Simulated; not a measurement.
# Si3Ru: from a guess to a relaxed structure, part 2 of 2

The task: take a trial cell of Si3Ru to zero force and stress.

DFT PBE, scalar-relativistic, plane waves, PAW. The steps go on from the part before.

## 5. Relaxation on the finer mesh

The end of the coarse run is made exact in the group found at a tolerance of 0.06 Å and reduced to its primitive cell.

Input file input.yaml:

```yaml
crystal:
  lattice:
    - [4.6245306327, 0.0, 0.0]
    - [0.0, 4.6245306327, 0.0]
    - [0.0, 0.0, 4.6245306327]
  atoms:
    - { symbol: Si, position: [0.5, 0.0, 0.0], spin: 0.15 }
    - { symbol: Si, position: [0.0, 0.5, 0.0], spin: 0.15 }
    - { symbol: Si, position: [0.0, 0.0, 0.5], spin: 0.15 }
    - { symbol: Ru, position: [0.0, 0.0, 0.0], spin: 0.61 }
basis:
  ecutwfc: 420
kpoints:
  mp_grid: { grid: [10, 10, 10] }
hamiltonian:
  xc: pbe
scf:
  occupations: { method: gaussian, width: 0.1 }
output:
  forces: true
  stress: true
  eigenvalues: true
  populations: true
magnetization:
  spin_polarized: true
relax:
  adjacent_minimum: "off"
  f_tol: 0.01
  max_steps: 80
  cell: { stress_tol: 0.05 }
```

The run is started by

```sh
$ dft run input.yaml --threads 1 --pin off --max-ram 2560MiB --backend cpu --events-out ev --progress --plain --runs-dir out
```

The program printed (excerpt; [...] marks lines left out):

```text
Warning: RAYON_NUM_THREADS=1 ignored (pool sized by the plan → 1); use --threads N
[...]
Pseudopotentials: kind: paw
Pseudopotential: Si, paw, valence charge 4, recommended cutoff 420 eV (normal), Si.paw
Pseudopotential: Ru, paw, valence charge 16, recommended cutoff 420 eV (normal), Ru.paw
Functional definition: PBE
[...]
Crystal: 4 atoms, lattice volume = 98.902 Å³
[...]
    - [4.6245306327, 0.0, 0.0]
    - [0.0, 4.6245306327, 0.0]
    - [0.0, 0.0, 4.6245306327]
  atoms:
    - { symbol: Si, position: [0.5, 0.0, 0.0] }
    - { symbol: Si, position: [0.0, 0.5, 0.0] }
    - { symbol: Si, position: [0.0, 0.0, 0.5] }
    - { symbol: Ru, position: [0.0, 0.0, 0.0] }
--- Löwdin populations: 4 sites ---
  site symbol       q [e]    m [muB]
     0     Si      3.8944     0.4812
     1     Si      3.8944     0.4812
     2     Si      3.8944     0.4812
     3     Ru     16.0821     0.5149
  spilling = 0.008382 (of n_electrons = 28.000000)
```

Wall time 30 s (1 thread of Intel Xeon Platinum 8259CL at 2.50GHz (Skylake/Cascade Lake), shared host); peak memory 0.54 GiB.

Step by step:

```
step  energy from step 1 (eV/cell)  largest force component (eV/Å)  pressure (GPa)  volume (Å³)
   1                        0.0000                          0.0000            0.01        98.90
   2                        0.0000                          0.0000            0.01        98.90
```

Step 1 is the start. Step 2 repeats the geometry before it on a plane-wave basis chosen anew for that cell, so its energy need not be comparable with the rows above.

|  | before | after | change |
| --- | --- | --- | --- |
| a (Å) | 4.625 | 4.625 | 0.0 % |
| b (Å) | 4.625 | 4.625 | 0.0 % |
| c (Å) | 4.625 | 4.625 | 0.0 % |
| volume (Å³/atom) | 24.73 | 24.73 | 0.0 % |
| shortest distance (Å) | 2.312 | 2.312 | 0.0 % |
| space group (0.01 Å) | Pm-3m | Pm-3m | same |

The run keeps the 48 symmetry operations of the start, so it could not have lowered the symmetry.

Per atom:

| atom | moment in the atom's sphere (μB) | Löwdin electrons |
| --- | --- | --- |
| Si1 | 0.14 | 3.89 |
| Si2 | 0.14 | 3.89 |
| Si3 | 0.14 | 3.89 |
| Ru4 | 0.52 | 16.08 |

The Löwdin counts miss 0.23 of the 28 electrons, which the atomic orbitals do not span, so they are no charges.

## 6. Variant: eigensolver.kind davidson, scf.algorithm density_mixing

Edit input.yaml of step 5 so:

```diff
@@ -18,7 +18,8 @@
   occupations: { method: gaussian, width: 0.1 }
+  eigensolver: { kind: davidson }
+  algorithm: density_mixing
 output:
   forces: true
+  eigenvalues: true
   stress: true
-  eigenvalues: true
-  populations: true
 magnetization:
```

The run is started by

```sh
$ dft run input.yaml --threads 1 --pin off --max-ram 2560MiB --backend cpu --events-out ev --progress --plain --runs-dir out
```

The program printed:

```text
Warning: RAYON_NUM_THREADS=1 ignored (pool sized by the plan → 1); use --threads N
[... 9 set-up lines as earlier in the session ...]
Crystal: 4 atoms, lattice volume = 98.902 Å³
Basis set: ecut = 420 eV, 1935 PW (Γ), exchange–correlation on 64×64×64 points (8 copies of the dense FFT grid, shifted against one another)
Bands: 19, of which v1, the nominal top of the filled ones, is band 14 counted from 1 (13 counted from 0)
[... 1 set-up line as earlier in the session ...]
Space group: Pm-3m (ITA 221), of the structure as read, at distance tolerance 4.6e-5 Å
Magnetic group: BNS 221.92 (UNI 1594), of the structure as read, at distance tolerance 4.6e-5 Å
k-points: 56 of 1000
[... 5 set-up lines as earlier in the session ...]
Initial density: superposition of atomic densities (chi_scale 0.1, normalization cell)
Starting moments: Σ|m| = 1.06 μB on 4 of 4 sites
[... 2 set-up lines as earlier in the session ...]
iter 1 solved again at ethr=8.29e-3 eV; its pass at ethr=1.00e-1 eV (dr2=2.32e0 eV) is discarded
SCF iter   1: F=—  HF=-7782.939122 eV  |F-HF|=—  |Δ(HF+E_count)|=         —  Δρ=2.58e-2 (↑2.36e-2 ↓2.58e-2)  dr2=2.36e0  dr2_m=1.25e-2  M=1.048 μB ∫|m|=1.048 μB  β_m=0.30  ethr=8.29e-3  ⟨swp⟩=2.5  Hψ=10695  notcnv=0
Mixer restart at iter 1: flushing history
preconditioner: auto → Kerker (q_TF=auto, 2.211 Å⁻¹)  [metal: Δε(μ)=0.008 eV  Ē_g=6.831 eV  σ=0.100 eV  W_gap=0.05  n_scr=18 (ndim 8)  ℏωp=16.7 eV  f_vac=0.029  D(μ)=7.36/eV (n_scr^D=80)]
spin=Collinear: Kerker preconditioning applied to the charge; magnetization (m = ρ↑ − ρ↓) channel mixes plain (no charge-response kernel on spin).
SCF iter   2: F=—  HF=-7783.118160 eV  |F-HF|=—  |Δ(HF+E_count)|=   1.79e-1  Δρ=1.87e-2 (↑1.53e-2 ↓1.87e-2)  dr2=1.42e0  dr2_m=9.15e-3  M=1.186 μB ∫|m|=1.186 μB  β_m=0.59  ethr=8.29e-3  ⟨swp⟩=2.0  Hψ=4255  notcnv=0
SCF iter   3: F=—  HF=-7783.561604 eV  |F-HF|=—  |Δ(HF+E_count)|=   4.43e-1  Δρ=7.89e-3 (↑5.27e-3 ↓7.89e-3)  dr2=2.92e-1  dr2_m=5.89e-3  M=1.550 μB ∫|m|=1.550 μB  β_m=0.74  ethr=5.08e-3  ⟨swp⟩=2.6  Hψ=4380  notcnv=0  defer=2
iter 4 solved again at ethr=9.15e-5 eV; its pass at ethr=1.04e-3 eV (dr2=2.56e-2 eV) is discarded
SCF iter   4: F=—  HF=-7783.528219 eV  |F-HF|=—  |Δ(HF+E_count)|=         —  Δρ=3.37e-3 (↑2.83e-3 ↓3.37e-3)  dr2=2.83e-2  dr2_m=4.23e-3  M=1.967 μB ∫|m|=1.969 μB  β_m=0.74  ethr=9.15e-5  ⟨swp⟩=2.6  Hψ=9400  notcnv=0  defer=9
Mixer restart at iter 4: flushing history
SCF iter   5: F=—  HF=-7783.564200 eV  |F-HF|=—  |Δ(HF+E_count)|=   3.60e-2  Δρ=1.52e-3 (↑1.52e-3 ↓1.17e-3)  dr2=8.72e-3  dr2_m=5.79e-4  M=1.988 μB ∫|m|=1.993 μB  β_m=0.87  ethr=9.15e-5  ⟨swp⟩=3.1  Hψ=4524  notcnv=0  defer=4
SCF iter   6: F=—  HF=-7783.569388 eV  |F-HF|=—  |Δ(HF+E_count)|=   5.19e-3  Δρ=6.26e-4 (↑6.26e-4 ↓4.82e-4)  dr2=2.72e-3  dr2_m=1.62e-5  M=1.994 μB ∫|m|=2.000 μB  β_m=0.93  ethr=3.11e-5  ⟨swp⟩=2.7  Hψ=4000  notcnv=0  defer=2
SCF iter   7: F=—  HF=-7783.570008 eV  |F-HF|=—  |Δ(HF+E_count)|=   6.20e-4  Δρ=4.60e-4 (↑4.60e-4 ↓4.41e-4)  dr2=1.81e-3  dr2_m=4.18e-6  M=1.995 μB ∫|m|=2.003 μB  β_m=0.97  ethr=9.73e-6  ⟨swp⟩=4.0  Hψ=5051  notcnv=0  defer=2
SCF iter   8: F=—  HF=-7783.570472 eV  |F-HF|=—  |Δ(HF+E_count)|=   4.64e-4  Δρ=1.57e-4 (↑1.57e-4 ↓1.08e-4)  dr2=2.47e-4  dr2_m=9.55e-7  M=1.995 μB ∫|m|=2.002 μB  β_m=0.98  ethr=6.46e-6  ⟨swp⟩=3.1  Hψ=4369  notcnv=0  defer=3
SCF iter   9: F=—  HF=-7783.570592 eV  |F-HF|=—  |Δ(HF+E_count)|=   1.20e-4  Δρ=9.99e-5 (↑9.99e-5 ↓9.69e-5)  dr2=7.19e-5  dr2_m=2.16e-7  M=1.994 μB ∫|m|=2.001 μB  β_m=0.99  ethr=8.83e-7  ⟨swp⟩=4.1  Hψ=5131  notcnv=0  defer=1
SCF iter  10: F=—  HF=-7783.570743 eV  |F-HF|=—  |Δ(HF+E_count)|=   1.51e-4  Δρ=3.73e-5 (↑3.58e-5 ↓3.73e-5)  dr2=1.01e-5  dr2_m=2.79e-8  M=1.994 μB ∫|m|=2.001 μB  β_m=1.00  ethr=2.57e-7  ⟨swp⟩=3.3  Hψ=4174  notcnv=0  defer=1
SCF iter  11: F=—  HF=-7783.570748 eV  |F-HF|=—  |Δ(HF+E_count)|=   4.68e-6  Δρ=9.49e-6 (↑5.51e-6 ↓9.49e-6)  dr2=3.39e-7  dr2_m=5.83e-9  M=1.994 μB ∫|m|=2.001 μB  β_m=1.00  ethr=3.60e-8  ⟨swp⟩=4.3  Hψ=5203  notcnv=0  defer=2
SCF iter  12: F=—  HF=-7783.570748 eV  |F-HF|=—  |Δ(HF+E_count)|=   3.16e-7  Δρ=3.44e-6 (↑1.93e-6 ↓3.44e-6)  dr2=4.51e-8  dr2_m=8.90e-10  M=1.994 μB ∫|m|=2.001 μB  β_m=1.00  ethr=1.21e-9  ⟨swp⟩=3.4  Hψ=4716  notcnv=0  defer=1
SCF iter  13: F=—  HF=-7783.570748 eV  |F-HF|=—  |Δ(HF+E_count)|=   2.75e-8  Δρ=9.36e-7 (↑9.36e-7 ↓7.09e-7)  dr2=5.25e-9  dr2_m=1.65e-11  M=1.994 μB ∫|m|=2.001 μB  β_m=1.00  ethr=1.61e-10  ⟨swp⟩=4.1  Hψ=5276  notcnv=0  defer=1
iter 14 did not close the SCF: its close was put off until two iterations running show no level that it waits for move by more than its bar (scf_convergence_deferred on its scf_iter line)
SCF iter  14: F=-7783.570748 eV  HF=-7783.570748 eV  |F-HF|=8.86e-10  |Δ(HF+E_count)|=  1.59e-10  Δρ=3.74e-7 (↑3.74e-7 ↓3.19e-7)  dr2=9.85e-10  dr2_m=9.32e-13  M=1.994 μB ∫|m|=2.001 μB  β_m=1.00  ethr=1.88e-11  ⟨swp⟩=3.0  Hψ=4081  notcnv=0  defer=1
iter 15 did not close the SCF: its close was put off until two iterations running show no level that it waits for move by more than its bar (scf_convergence_deferred on its scf_iter line)
SCF iter  15: F=-7783.570748 eV  HF=-7783.570748 eV  |F-HF|=2.09e-11  |Δ(HF+E_count)|=  7.09e-11  Δρ=5.86e-8 (↑5.86e-8 ↓5.36e-8)  dr2=2.47e-11  dr2_m=3.36e-14  M=1.994 μB ∫|m|=2.001 μB  β_m=1.00  ethr=3.52e-12  ⟨swp⟩=3.0  Hψ=4013  notcnv=0  defer=1
iter 16 did not close the SCF: its close was put off until two iterations running show no level that it waits for move by more than its bar (scf_convergence_deferred on its scf_iter line)
SCF iter  16: F=-7783.570748 eV  HF=-7783.570748 eV  |F-HF|=1.46e-11  |Δ(HF+E_count)|=  1.27e-11  Δρ=4.29e-8 (↑3.76e-8 ↓4.29e-8)  dr2=1.42e-11  dr2_m=1.26e-14  M=1.994 μB ∫|m|=2.001 μB  β_m=1.00  ethr=1.00e-12  ⟨swp⟩=3.0  Hψ=3914  notcnv=0
iter 17 did not close the SCF: its close was put off until two iterations running show no level that it waits for move by more than its bar (scf_convergence_deferred on its scf_iter line)
SCF iter  17: F=-7783.570748 eV  HF=-7783.570748 eV  |F-HF|=8.19e-12  |Δ(HF+E_count)|=  3.64e-12  Δρ=2.95e-8 (↑2.54e-8 ↓2.95e-8)  dr2=6.45e-12  dr2_m=5.51e-15  M=1.994 μB ∫|m|=2.001 μB  β_m=0.61  ethr=1.00e-12  ⟨swp⟩=2.0  Hψ=3752  notcnv=0
SCF iter  18: F=-7783.570748 eV  HF=-7783.570748 eV  |F-HF|=1.82e-12  |Δ(HF+E_count)|=  1.82e-12  Δρ=6.87e-9 (↑4.14e-9 ↓6.87e-9)  dr2=2.46e-13  dr2_m=3.25e-15  M=1.994 μB ∫|m|=2.001 μB  ethr=1.00e-12  ⟨swp⟩=2.0  Hψ=3752  notcnv=0
the search or the solves at the SCF's close seem to have found levels that the self-consistency loop had missed (the run counts 1). By its estimate they hold under 1e-12 electrons; where the run keeps them, the occupations were computed again with them
SCF 1 converged in 18 iterations: F = -7783.570748 eV  dr2 = 2.46e-13
relax step   1: F+E_penalty+E_count = -7783.57074833 eV  Δ(F+E_penalty+E_count) = +0.000e0 eV  max|allowed force component| = 4.170e-31 eV/Å  Δτ_max = 0.0000 Å  P = +0.014 GPa  Ω = 98.902 Å³  (18 SCF iters, dr2 threshold 1.00e-7 eV, accepted)
[... 1 set-up line as earlier in the session ...]
Starting moments: Σ|m| = 1.06 μB on 4 of 4 sites; this step starts from the density that it was given
Initial wavefunctions: pseudopotential atomic-orbital guess (no wavefunctions were taken with the density)
iter 1 solved again at ethr=8.63e-7 eV; its pass at ethr=1.00e-1 eV (dr2=2.42e-4 eV) is discarded
SCF iter   1: F=—  HF=-7783.570748 eV  |F-HF|=—  |Δ(HF+E_count)|=         —  Δρ=9.23e-7 (↑7.77e-7 ↓9.23e-7)  dr2=1.88e-9  dr2_m=1.68e-11  M=1.994 μB ∫|m|=2.001 μB  β_m=0.65  ethr=8.63e-7  ⟨swp⟩=12.0  Hψ=19386  notcnv=0
eigensolver tolerance schedule: the retry pair's looser diagonalisation over-reported the residual by 128544.70 of it (diagonalisation noise at an unbounded share of the residual, at the tolerance the schedule requests for it); recorded, not acted on — ethr = c·dr2/N_el stays at c = 1.0e-1
preconditioner: auto → none  [metal: Δε(μ)=0.008 eV  Ē_g=6.411 eV  σ=0.100 eV  W_gap=0.05  n_scr=6 (ndim 8)  ℏωp=16.7 eV  f_vac=0.052  D(μ)=2.87/eV (n_scr^D=18)]
SCF iter   2: F=—  HF=-7783.570748 eV  |F-HF|=—  |Δ(HF+E_count)|=   2.36e-7  Δρ=1.05e-6 (↑1.05e-6 ↓9.84e-7)  dr2=4.16e-9  dr2_m=7.23e-12  M=1.994 μB ∫|m|=2.001 μB  β_m=0.30  ethr=6.71e-12  ⟨swp⟩=7.2  Hψ=9019  notcnv=0
SCF iter   3: F=—  HF=-7783.570748 eV  |F-HF|=—  |Δ(HF+E_count)|=  6.22e-10  Δρ=3.96e-7 (↑3.82e-7 ↓3.96e-7)  dr2=4.85e-10  dr2_m=1.71e-12  M=1.994 μB ∫|m|=2.001 μB  β_m=0.32  ethr=6.71e-12  ⟨swp⟩=3.8  Hψ=4680  notcnv=0
SCF iter   4: F=—  HF=-7783.570748 eV  |F-HF|=—  |Δ(HF+E_count)|=  4.82e-11  Δρ=2.15e-7 (↑1.89e-7 ↓2.15e-7)  dr2=1.04e-10  dr2_m=8.36e-13  M=1.994 μB ∫|m|=2.001 μB  β_m=0.66  ethr=1.73e-12  ⟨swp⟩=2.6  Hψ=3857  notcnv=0
SCF iter   5: F=—  HF=-7783.570748 eV  |F-HF|=—  |Δ(HF+E_count)|=  5.91e-11  Δρ=2.09e-7 (↑1.88e-7 ↓2.09e-7)  dr2=1.21e-10  dr2_m=5.94e-13  M=1.994 μB ∫|m|=2.001 μB  β_m=0.56  ethr=1.00e-12  ⟨swp⟩=2.0  Hψ=3752  notcnv=0
SCF iter   6: F=—  HF=-7783.570748 eV  |F-HF|=—  |Δ(HF+E_count)|=  9.09e-12  Δρ=1.37e-7 (↑1.17e-7 ↓1.37e-7)  dr2=3.89e-11  dr2_m=3.90e-13  M=1.994 μB ∫|m|=2.001 μB  β_m=0.78  ethr=1.00e-12  ⟨swp⟩=2.0  Hψ=3752  notcnv=0
SCF iter   7: F=—  HF=-7783.570748 eV  |F-HF|=—  |Δ(HF+E_count)|=  2.73e-11  Δρ=1.32e-7 (↑1.15e-7 ↓1.32e-7)  dr2=4.51e-11  dr2_m=2.69e-13  M=1.994 μB ∫|m|=2.001 μB  β_m=0.66  ethr=1.00e-12  ⟨swp⟩=2.0  Hψ=3752  notcnv=0
SCF iter   8: F=—  HF=-7783.570748 eV  |F-HF|=—  |Δ(HF+E_count)|=  5.46e-12  Δρ=9.36e-8 (↑7.83e-8 ↓9.36e-8)  dr2=1.80e-11  dr2_m=1.90e-13  M=1.994 μB ∫|m|=2.001 μB  β_m=0.83  ethr=1.00e-12  ⟨swp⟩=2.0  Hψ=3752  notcnv=0
SCF iter   9: F=-7783.570748 eV  HF=-7783.570748 eV  |F-HF|=1.82e-11  |Δ(HF+E_count)|=  1.82e-11  Δρ=8.47e-8 (↑7.50e-8 ↓8.47e-8)  dr2=2.73e-11  dr2_m=7.25e-14  M=1.994 μB ∫|m|=2.001 μB  ethr=1.00e-12  ⟨swp⟩=2.0  Hψ=3752  notcnv=0
SCF 2 converged in 9 iterations: F = -7783.570748 eV  dr2 = 2.73e-11
  Residual-converged pass: ⟨swp⟩=3.2  Hψ=3862  notcnv=0  max |occ|·‖R‖ = 1.3e-7 eV (tolerance 1.3e-7 eV)  dr2=2.41e-11  dr2_m=7.08e-14  dr2_onsite=1.42e-12  max |Δocc| = 1.1e-12
relax step   2: F+E_penalty+E_count = -7783.57074833 eV  Δ(F+E_penalty+E_count) = -1.746e-10 eV  max|allowed force component| = 1.202e-30 eV/Å  Δτ_max = 0.0000 Å  P = +0.014 GPa  Ω = 98.902 Å³  stress off target by 1.40e-2 GPa  SCF on the basis re-selected at this cell (its energy is not comparable with the rows above)  (9 SCF iters)
basis re-selected at this cell: Δ(F+E_penalty+E_count) = -1.746e-10 eV, ΔP = +0.000 GPa vs the last step (what re-selecting the basis moved, of the pressure what is left beyond the Pulay correction that the steps carried, after the strain that the cell walked since its last selection, with what the two solves' SCF thresholds leave and, on support functions, any second-order correction that the steps lacked; it is no measure of the basis error at this ecutwfc). This SCF's stress stands 1.40e-2 GPa from its target on what of the cell is left free (relax.cell.stress_tol is 5.00e-2 GPa) and its largest allowed force component is 1.20e-30 eV/Å (relax.f_tol is 1.00e-2 eV/Å): within both
SCF converged after 9 iterations
Magnetization: 1.9940 μB (14.9970 up, 13.0030 down)
Absolute magnetization: 2.0014 μB (∫|ρ↑−ρ↓|, with the PAW one-centre terms)
Spin contamination: 0.0056 ħ² per cell (⟨S²⟩ above its minimum at these occupations)
Per-site moments (μB) at R_I (Å): [(0.13947493430369387, 0.953809442994375), (0.13947493430369393, 0.953809442994375), (0.13947493430369368, 0.953809442994375), (0.5248986882303652, 0.953809442994375)]
Free energy (F): -7783.570748 eV
Harris-Foulkes:  -7783.570748 eV  (|F-HF|=1.82e-11)
Internal energy: -7783.556375 eV  (E = F + TS)
E sigma→0 (E₀):  -7783.563561 eV
Entropy (-TS):   -0.014374 eV (-3.593 meV/atom)
Fermi energy:    6.790549 eV
--- Per-component energies (eV) ---
  E_band       = -317.284289
  E_kinetic    = 630.461776
  E_local      = -3227.614510  (includes V_loc(G=0)·N_el)
  E_nonlocal   = 420.509354
  E_hartree    = 1231.617912
  E_xc         = -353.610532
  E_vxc        = -375.865173  (∫ρ·V_xc dr)
  E_paw        = -4997.638481  (= ΣΔE_a)
  E_vpaw       = -228.011720  (= ΣTr[D̂ρ^β])
  E_aug_tail   = -0.000166  (compensation charges beyond the density's cutoff)
  E_ewald      = -1487.281727
  E_smearing   = -0.014374  (= −TS)
  E_closure    = -0.000000  (closes the sum)
  Σ components = -7783.570748   (vs F -7783.570748, Δ=0.00e0)
--- Forces (eV/Å), atoms counted from 1 ---
  atom   1  Si    -0.00000000     0.00000000    -0.00000000
  atom   2  Si     0.00000000    -0.00000000     0.00000000
  atom   3  Si     0.00000000     0.00000000    -0.00000000
  atom   4  Ru    -0.00000000     0.00000000    -0.00000000
  max |Σ_I F_I| component: 6.90e-31 eV/Å
--- Stress (GPa, compression-positive) ---
        0.013958       0.000000       0.000000
       -0.000000       0.013958       0.000000
        0.000000       0.000000       0.013958
  P = ⅓ Tr σ = 0.0140 GPa (0.140 kbar)
--- Band table (eV; the first three rows and the last of 112) ---
  k-point 0 ↑: bands = ["-66.8960", "-37.0016", "-37.0016", "-37.0016", "-4.1727", "-1.2382", "-1.2382", "3.2370", "3.2370", "3.2370", "3.4527", "3.4527", "3.4527", "6.4977", "6.4977", "7.7113", "7.7113", "7.7113", "8.5064"]
  k-point 1 ↑: bands = ["-66.8960", "-37.0020", "-37.0016", "-37.0016", "-4.1135", "-1.2471", "-1.2272", "3.0552", "3.0552", "3.1563", "3.2400", "3.6414", "3.6414", "6.4853", "6.6476", "7.5726", "7.7581", "7.7581", "8.7220"]
  k-point 2 ↑: bands = ["-66.8959", "-37.0031", "-37.0016", "-37.0016", "-3.9449", "-1.2869", "-1.1980", "2.5566", "2.8276", "2.8276", "3.2478", "3.8875", "3.8875", "6.4393", "6.7375", "7.2740", "7.8871", "7.8871", "8.9364"]
  k-point 55 ↓: bands = ["-66.4446", "-36.5371", "-36.5371", "-36.5371", "-0.4311", "-0.4311", "-0.4311", "0.9578", "1.8806", "1.8806", "1.8806", "1.9137", "1.9137", "7.3999", "7.3999", "7.3999", "9.0301", "11.2720", "11.2720"]
--- Relaxed structure (1 steps of the walk, 1 accepted, 1 SCFs on fresh bases) ---
  F+E_penalty+E_count = -7783.57074833 eV   max|allowed force component| = 1.202e-30 eV/Å   (the final SCF, on the basis selected at the relaxed cell)
  cell:  # Å, volume = 98.9015 Å³
    - [4.6245306327, 0.0, 0.0]
    - [0.0, 4.6245306327, 0.0]
    - [0.0, 0.0, 4.6245306327]
  atoms:
    - { symbol: Si, position: [0.5, 0.0, 0.0] }
    - { symbol: Si, position: [0.0, 0.5, 0.0] }
    - { symbol: Si, position: [0.0, 0.0, 0.5] }
    - { symbol: Ru, position: [0.0, 0.0, 0.0] }
```

Wall time 40 s (1 thread of Intel Xeon Platinum 8259CL at 2.50GHz (Skylake/Cascade Lake), shared host); peak memory 0.49 GiB.

| run | ending | energy change | pressure (GPa) | gap (eV) | abs. moment (μB) | force (eV/Å) | cycles | time |
| --- | --- | --- | --- | --- | --- | --- | --- | --- |
| step 5 | converged | 0 | 0.0 | 0.00 | 2.00 | 0.00 | - | 30 s |
| variant | converged | 0.0 meV/atom | 0.0 | 0.00 | 2.00 | 0.00 | - | 40 s |

The changed solver doesn't alter the result here (within 0.5 meV/atom).

## 7. What came out

This closing draws on all 2 parts. Changes of volume or cell count from the first structure of part 1.

```
                              quantity                                                                      value
symmetry at the end (tolerance 0.05 Å)                                                space group Pm-3m (No. 221)
                     conventional cell  a = 4.625 Å, b = 4.625 Å, c = 4.625 Å, α = 90.00°, β = 90.00°, γ = 90.00°
                                volume                                                              24.73 Å³/atom
              energy over the elements                                                              +0.64 eV/atom
                       gap on the mesh                                                               none (metal)
                          total moment                                                               1.99 μB/cell
```

**Reading.** The space group Pm-3m (No. 221) is kept, and the volume per atom grows by 47.8 % from the first guess. The formation energy is positive, so the separate elements lie lower. No finished test with a distortion of lower symmetry is shown, so the end may be a saddle point. Other magnetic orders were not searched.
